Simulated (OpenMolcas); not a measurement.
# A workflow on [WNCl5]3− ([WNCl5]3-)

We compute a series of 10 runs (ROHF/ANO-RCC-MB, CASSCF(5,7)/ANO-RCC-VDZ, CASPT2(5,7)/ANO-RCC-VDZ, SC-NEVPT2(5,7)/ANO-RCC-VDZ, MC-PDFT[ftBLYP](5,7)/ANO-RCC-VDZ) of Cl5NW. 

Program for the calculation: OpenMolcas 26.06.

1 further run of the same task is left out (it didn't finish).

### Step 1. Starting point

The species is [WNCl5]3− (7 atoms), meant as a doublet with charge -3. As SMILES, `[N]#[W-3]([Cl])([Cl])([Cl])([Cl])[Cl]`. Geometry: a GFN2-xTB relaxation, a rough one for these elements and not checked as a minimum.

Bond lengths: W1–N2 1.762 Å, W1–Cl3 2.678 Å, W1–Cl4 2.540 Å, W1–Cl5 2.541 Å, W1–Cl6 2.542 Å, W1–Cl7 2.540 Å. Some angles: N2–W1–Cl3 179.6°, N2–W1–Cl4 96.6°, N2–W1–Cl5 96.3°, N2–W1–Cl6 96.1°, N2–W1–Cl7 96.3°, Cl3–W1–Cl4 83.6°, Cl3–W1–Cl5 83.5°, Cl3–W1–Cl6 83.6°, Cl3–W1–Cl7 84.0°, Cl4–W1–Cl5 167.1°.

### Step 2. The energy at ROHF/ANO-RCC-MB (DKH2) (run 1)

The input, step1.input:

```
* Cl5NW Hartree-Fock
>>> EXPORT MOLCAS_PRINT=2

&GATEWAY
  Coord
  7
  angstrom
  W       -0.003140      -0.000690       0.290680
  N       -0.028480      -0.002020       2.052160
  Cl       0.024040       0.016160      -2.387110
  Cl       2.523670      -0.002080       0.034880
  Cl      -2.525030      -0.013410      -0.024110
  Cl      -0.002740       2.527080       0.024100
  Cl       0.011680      -2.525030       0.009400
  Basis
  ANO-RCC-MB
  Group
  NoSym

&SEWARD

&SCF
  UHF
  Charge
  -3
  Spin
  2
  PrOrbitals
  1 1

&RASSCF
  FileOrb
  $Project.UnaOrb
  Spin
  2
  Nactel
  1 0 0
  Inactive
  84
  Ras2
  1
  OutOrbitals
  Canonical
  OrbListing
  Few
```

Launch:

```bash
$ export MOLCAS_MEM=1860
$ pymolcas step1.input > step1.log
```

Standard output:

```text
--- Start Module: gateway ---
[...]
--- Stop Module: gateway /rc=_RC_ALL_IS_WELL_ ---
[...]
      Basis functions           93
[...]
--- Start Module: scf ---
[...]
       Convergence after  23 Iterations
[...]
::    Total SCF energy                             -18486.4351210617
[...]
      Total spin, S                                     0.9046809614
[...]
--- Stop Module: scf /rc=_RC_ALL_IS_WELL_ ---
[...]
--- Start Module: rasscf ---
[...]
      Number of active orbitals                  1
[...]
      Spin quantum number                      0.5
[...]
      Active orbitals                            1
[...]
      Number of CSFs                             1
[...]
      Number of root(s) required                 1
[...]
      Convergence after 13 iterations
[...]
      printout of CI-coefficients larger than  0.05 for root  1
      energy=  -18486.399157
      conf/sym  1     Coeff  Weight
             1  u   1.00000 1.00000
      Natural orbitals and occupation numbers for root  1
      sym 1:   1.000000
      ************************************************************************************************************************
      *                                                    Final results                                                     *
[...]
::    RASSCF root number  1 Total energy: -18486.39915739
[...]
      Total electronic charge=  169.000000
      Total            charge=   -3.000000
[...]
      Dipole Moment (debye):
      Origin of the operator (angstrom)=    0.0003   -0.0002    0.0008
                   X= -2.9411E-02               Y= -2.1366E-02               Z=  3.5832E+00           Total=  3.5834E+00
      Center of Charge (angstrom)
[...]
--- Stop Module: rasscf /rc=_RC_ALL_IS_WELL_ ---
[...]
```

Wall time 57 s (1 thread of AMD EPYC 7B13 (Zen 3), shared host); peak memory 0.53 GiB.

### Step 3. The vertical excitations at CASSCF(5,7)/ANO-RCC-VDZ (DKH2, RICD fitting, 5 states averaged) (run 2)

The input, step2.inp:

```
* Cl5NW CASSCF
&gateway
coord
7
angstrom
W       -0.003140      -0.000690       0.290680
N       -0.028480      -0.002020       2.052160
Cl       0.024040       0.016160      -2.387110
Cl       2.523670      -0.002080       0.034880
Cl      -2.525030      -0.013410      -0.024110
Cl      -0.002740       2.527080       0.024100
Cl       0.011680      -2.525030       0.009400
basis = ANO-RCC-MB
group = NoSym
&seward
&rasscf
fileorb = $CurrDir/step1.RasOrb
spin = 2
nactel = 5 0 0
inactive = 82
ras2 = 7
ciroot = 5 5 1
orblisting = Nothing
>>> COPY $Project.RunFile RUNFIL1
>>> COPY $Project.RasOrb INPORB
&gateway
coord
7
angstrom
W       -0.003140      -0.000690       0.290680
N       -0.028480      -0.002020       2.052160
Cl       0.024040       0.016160      -2.387110
Cl       2.523670      -0.002080       0.034880
Cl      -2.525030      -0.013410      -0.024110
Cl      -0.002740       2.527080       0.024100
Cl       0.011680      -2.525030       0.009400
basis = ANO-RCC-VDZ
group = NoSym
ricd
&seward
>>> COPY $Project.RunFile RUNFIL2
&expbas
&rasscf
fileorb = $Project.ExpOrb
spin = 2
nactel = 5 0 0
inactive = 82
ras2 = 7
ciroot = 5 5 1
orblisting = Few
orbappear = Compact
```

Launch:

```bash
$ export MOLCAS_MEM=1860
$ pymolcas step2.inp > step2.log
```

Standard output:

```text
--- Start Module: gateway ---
[...]
--- Stop Module: gateway /rc=_RC_ALL_IS_WELL_ ---
[...]
      Basis functions           93
[...]
      Number of active orbitals                  7
[...]
      Spin quantum number                      0.5
[...]
      Active orbitals                            7
[...]
      Number of CSFs                           490
[...]
      Number of root(s) required                 5
[...]
      Convergence after 27 iterations
[...]
      printout of CI-coefficients larger than  0.05 for root  1
      energy=  -18486.512580
      conf/sym  1111111     Coeff  Weight
             1  22u0000  -0.93340 0.87124
             5  2udu000  -0.08720 0.00760
            15  20u2000  -0.18168 0.03301
            27  u2d0u00   0.09042 0.00818
            48  ududu00   0.07893 0.00623
            54  uuddu00  -0.05025 0.00253
[...]
      Natural orbitals and occupation numbers for root  1
      sym 1:   1.872139   1.873265   0.999937   0.126156   0.126946   0.001184   0.000373
      Natural orbitals and occupation numbers for root  2
      sym 1:   1.872043   1.873151   0.003537   0.125843   0.126851   0.998206   0.000369
      Natural orbitals and occupation numbers for root  3
      sym 1:   1.228709   1.866379   1.365546   0.131384   0.401868   0.002082   0.004033
[...]
::    RASSCF root number  1 Total energy: -18486.51257991
::    RASSCF root number  2 Total energy: -18486.41658798
[...]
      Basis functions          133
[...]
--- Start Module: expbas ---
[...]
--- Stop Module: expbas /rc=_RC_ALL_IS_WELL_ ---
--- Start Module: rasscf ---
[...]
      Convergence after 18 iterations
[...]
      Natural orbitals and occupation numbers for root  2
      sym 1:   1.867078   1.871353   0.004025   0.127168   0.130618   0.997439   0.002318
      Natural orbitals and occupation numbers for root  3
      sym 1:   1.619912   1.861306   0.598744   0.127566   0.769286   0.013122   0.010063
      Natural orbitals and occupation numbers for root  4
      sym 1:   1.877211   1.145112   1.557127   0.294132   0.121126   0.002632   0.002661
      Natural orbitals and occupation numbers for root  5
      sym 1:   1.255396   1.837280   1.407402   0.123869   0.312306   0.056585   0.007162
      ************************************************************************************************************************
      *                                                    Final results                                                     *
[...]
::    RASSCF root number  2 Total energy: -18486.59898348
::    RASSCF root number  3 Total energy: -18486.56027861
::    RASSCF root number  4 Total energy: -18486.54953820
::    RASSCF root number  5 Total energy: -18486.53255920
[...]
      Total electronic charge=  169.000000
      Total            charge=   -3.000000
[...]
      Dipole Moment (debye):
      Origin of the operator (angstrom)=    0.0003   -0.0002    0.0008
                   X= -2.8933E-02               Y= -2.6079E-02               Z=  4.0037E+00           Total=  4.0039E+00
      Center of Charge (angstrom)
[...]
--- Stop Module: rasscf /rc=_RC_ALL_IS_WELL_ ---
[...]
```

It took 1.8 min on 1 thread of AMD EPYC 7B13 (Zen 3), shared host; peak memory 0.61 GiB.

The roots found:

| excited state | energy (eV) |
| --- | --- |
| 1 | 2.224 |
| 2 | 3.278 |
| 3 | 3.570 |
| 4 | 4.032 |

Runs 3 to 7 aren't shown in full; the table further down has their settings and results.

### Step 4. The quartet: a single-point energy at SC-NEVPT2(5,7)/ANO-RCC-VDZ (DKH2, RICD fitting, pt2 variant SC-NEVPT2) (run 8)

The input, step8.input:

```
* Cl5NW NEVPT2

&GATEWAY
  Coord
  7
  angstrom
  W       -0.003140      -0.000690       0.290680
  N       -0.028480      -0.002020       2.052160
  Cl       0.024040       0.016160      -2.387110
  Cl       2.523670      -0.002080       0.034880
  Cl      -2.525030      -0.013410      -0.024110
  Cl      -0.002740       2.527080       0.024100
  Cl       0.011680      -2.525030       0.009400
  Basis = ANO-RCC-VDZ
  Group = NoSym
  RICD

&SEWARD

&RASSCF
  FileOrb = $CurrDir/step2.RasOrb
  Spin = 4
  Nactel = 5 0 0
  Inactive = 82
  Ras2 = 7
  OrbListing = Few
  OrbAppear = Compact

&CASPT2
  SC-NEVPT2
```

Launch:

```bash
$ export MOLCAS_MEM=1860
$ pymolcas step8.input > step8.log
```

Standard output:

```text
--- Start Module: gateway ---
[...]
--- Stop Module: gateway /rc=_RC_ALL_IS_WELL_ ---
[...]
      Basis functions          133
[...]
--- Start Module: rasscf ---
[...]
      Number of active orbitals                  7
[...]
      Spin quantum number                      1.5
[...]
      Active orbitals                            7
[...]
      Number of CSFs                           224
[...]
      Number of root(s) required                 1
[...]
      Convergence after 21 iterations
[...]
      printout of CI-coefficients larger than  0.05 for root  1
      energy=  -18486.561862
      conf/sym  1111111     Coeff  Weight
             1  2uuu000  -0.68197 0.46508
             8  u2u0u00   0.67408 0.45439
            29  uuduu00   0.09760 0.00953
            44  u0u2u00   0.17262 0.02980
           150  0uuu200  -0.17398 0.03027
      Natural orbitals and occupation numbers for root  1
      sym 1:   1.432659   1.422453   1.000000   0.571763   0.561568   0.005785   0.005772
      ************************************************************************************************************************
      *                                                    Final results                                                     *
[...]
::    RASSCF root number  1 Total energy: -18486.56186178
[...]
      Total electronic charge=  169.000000
      Total            charge=   -3.000000
[...]
      Dipole Moment (debye):
      Origin of the operator (angstrom)=    0.0003   -0.0002    0.0008
                   X= -3.3159E-02               Y= -2.4406E-02               Z=  4.1664E+00           Total=  4.1666E+00
      Center of Charge (angstrom)
[...]
--- Stop Module: rasscf /rc=_RC_ALL_IS_WELL_ ---
[...]
--- Start Module: caspt2 ---
[...]
      E2 (Variational):          -0.4569972829
[...]
      E2 (Variational):          -0.4546407247
      Total energy:          -18487.0165025071
[...]
      Reference weight:           0.84822
[...]
::    SC-NEVPT2 Root  1     Total energy: -18487.01650251
[...]
--- Stop Module: caspt2 /rc=_RC_ALL_IS_WELL_ ---
[...]
```

It took 59 s on 1 thread of AMD EPYC 7B13 (Zen 3), shared host; peak memory 0.61 GiB.

Run 9 isn't shown in full; the table further down has it.

### Step 5. The energy at SC-NEVPT2(5,7)/ANO-RCC-VDZ (DKH2, RICD fitting, pt2 variant SC-NEVPT2) (run 10)

The input, step10.input:

```
* Cl5NW NEVPT2
>>> EXPORT MOLCAS_PRINT=2

&GATEWAY
 Coord
 7
 angstrom
 W       -0.003140      -0.000690       0.290680
 N       -0.028480      -0.002020       2.052160
 Cl       0.024040       0.016160      -2.387110
 Cl       2.523670      -0.002080       0.034880
 Cl      -2.525030      -0.013410      -0.024110
 Cl      -0.002740       2.527080       0.024100
 Cl       0.011680      -2.525030       0.009400
 Basis
 ANO-RCC-VDZ
 Group
 NoSym
 RICD

&SEWARD

&RASSCF
 FileOrb
 $CurrDir/step2.RasOrb
 Spin
 2
 Nactel
 5 0 0
 Inactive
 82
 Ras2
 7
 OrbListing
 Few
 OrbAppear
 Compact

&CASPT2
 SC-NEVPT2
```

Launch:

```bash
$ export MOLCAS_MEM=1860
$ pymolcas step10.input > step10.log
```

Standard output:

```text
--- Start Module: gateway ---
[...]
--- Stop Module: gateway /rc=_RC_ALL_IS_WELL_ ---
[...]
      Basis functions          133
[...]
--- Start Module: rasscf ---
[...]
      Number of active orbitals                  7
[...]
      Spin quantum number                      0.5
[...]
      Active orbitals                            7
[...]
      Number of CSFs                           490
[...]
      Number of root(s) required                 1
[...]
      Convergence after 45 iterations
[...]
      printout of CI-coefficients larger than  0.05 for root  1
      energy=  -18486.687758
      conf/sym  1111111     Coeff  Weight
             1  22u0000  -0.93258 0.86971
             5  2udu000  -0.08024 0.00644
            15  20u2000  -0.18019 0.03247
            27  u2d0u00   0.08007 0.00641
            48  ududu00   0.07857 0.00617
            54  uuddu00  -0.06242 0.00390
[...]
      Natural orbitals and occupation numbers for root  1
      sym 1:   1.871423   1.871116   1.000000   0.125231   0.124921   0.003653   0.003657
      ************************************************************************************************************************
      *                                                    Final results                                                     *
[...]
::    RASSCF root number  1 Total energy: -18486.68775830
[...]
      Total electronic charge=  169.000000
      Total            charge=   -3.000000
[...]
      Dipole Moment (debye):
      Origin of the operator (angstrom)=    0.0003   -0.0002    0.0008
                   X= -2.2886E-02               Y= -2.4246E-02               Z=  3.4156E+00           Total=  3.4158E+00
      Center of Charge (angstrom)
[...]
--- Stop Module: rasscf /rc=_RC_ALL_IS_WELL_ ---
[...]
--- Start Module: caspt2 ---
[...]
      E2 (Variational):          -0.4715952844
[...]
      E2 (Variational):          -0.4694754294
      Total energy:          -18487.1572337324
[...]
      Reference weight:           0.84178
[...]
::    SC-NEVPT2 Root  1     Total energy: -18487.15723373
[...]
--- Stop Module: caspt2 /rc=_RC_ALL_IS_WELL_ ---
[...]
```

Run time: 83 s. Hardware: 1 thread of AMD EPYC 7B13 (Zen 3), shared host; peak memory 0.61 GiB.

### Step 6. Overview of the runs

| run | level | integral approximation | task | partner | energy (Eh) | wall time |
| --- | --- | --- | --- | --- | --- | --- |
| 1 | ROHF/ANO-RCC-MB (DKH2) | none | energy | base | -18486.399157 | 57 s |
| 2 | CASSCF(5,7)/ANO-RCC-VDZ (DKH2, RICD fitting, 5 states averaged) | RICD | excited | base | -18486.680731 | 1.8 min |
| 3 | CASSCF(5,7)/ANO-RCC-VDZ (DKH2, RICD fitting, multiplet size 2, 5 states averaged) | RICD | magnetism | base | -18486.680733 | 47 s |
| 4 | CASPT2(5,7)/ANO-RCC-VDZ (DKH2, RICD fitting, ipea shift 0.25 Eh, multiplet size 2, pt2 variant MS, 5 states averaged) | RICD | magnetism | base | -18487.163654 | 77 s |
| 5 | SC-NEVPT2(5,7)/ANO-RCC-VDZ (DKH2, RICD fitting, pt2 variant QD-SC-NEVPT2, 5 states averaged) | RICD | excited | base | -18487.159798 | 72 s |
| 6 | MC-PDFT[ftBLYP](5,7)/ANO-RCC-VDZ (DKH2, RICD fitting, 5 states averaged) | RICD | excited | base | -18498.454173 | 56 s |
| 7 | CASPT2(5,7)/ANO-RCC-VDZ (DKH2, RICD fitting, ipea shift 0.25 Eh, pt2 variant SS) | RICD | energy | other spin | -18487.022866 | 61 s |
| 8 | SC-NEVPT2(5,7)/ANO-RCC-VDZ (DKH2, RICD fitting, pt2 variant SC-NEVPT2) | RICD | energy | other spin | -18487.016503 | 59 s |
| 9 | CASPT2(5,7)/ANO-RCC-VDZ (DKH2, RICD fitting, ipea shift 0.25 Eh, pt2 variant SS) | RICD | energy | base | -18487.161595 | 83 s |
| 10 | SC-NEVPT2(5,7)/ANO-RCC-VDZ (DKH2, RICD fitting, pt2 variant SC-NEVPT2) | RICD | energy | base | -18487.157234 | 83 s |

### Step 7. Outcome

| quantity | value |
| --- | --- |
| run 10, SC-NEVPT2(5,7)/ANO-RCC-VDZ: total energy | -18487.15723 Eh |

In words: In run 1 the basis is minimal, so the values are rough. All runs together took 12 min, the longest 1.8 min.

A small anion of this charge may not be bound in the gas phase; the finite basis can hold electrons that would leave.
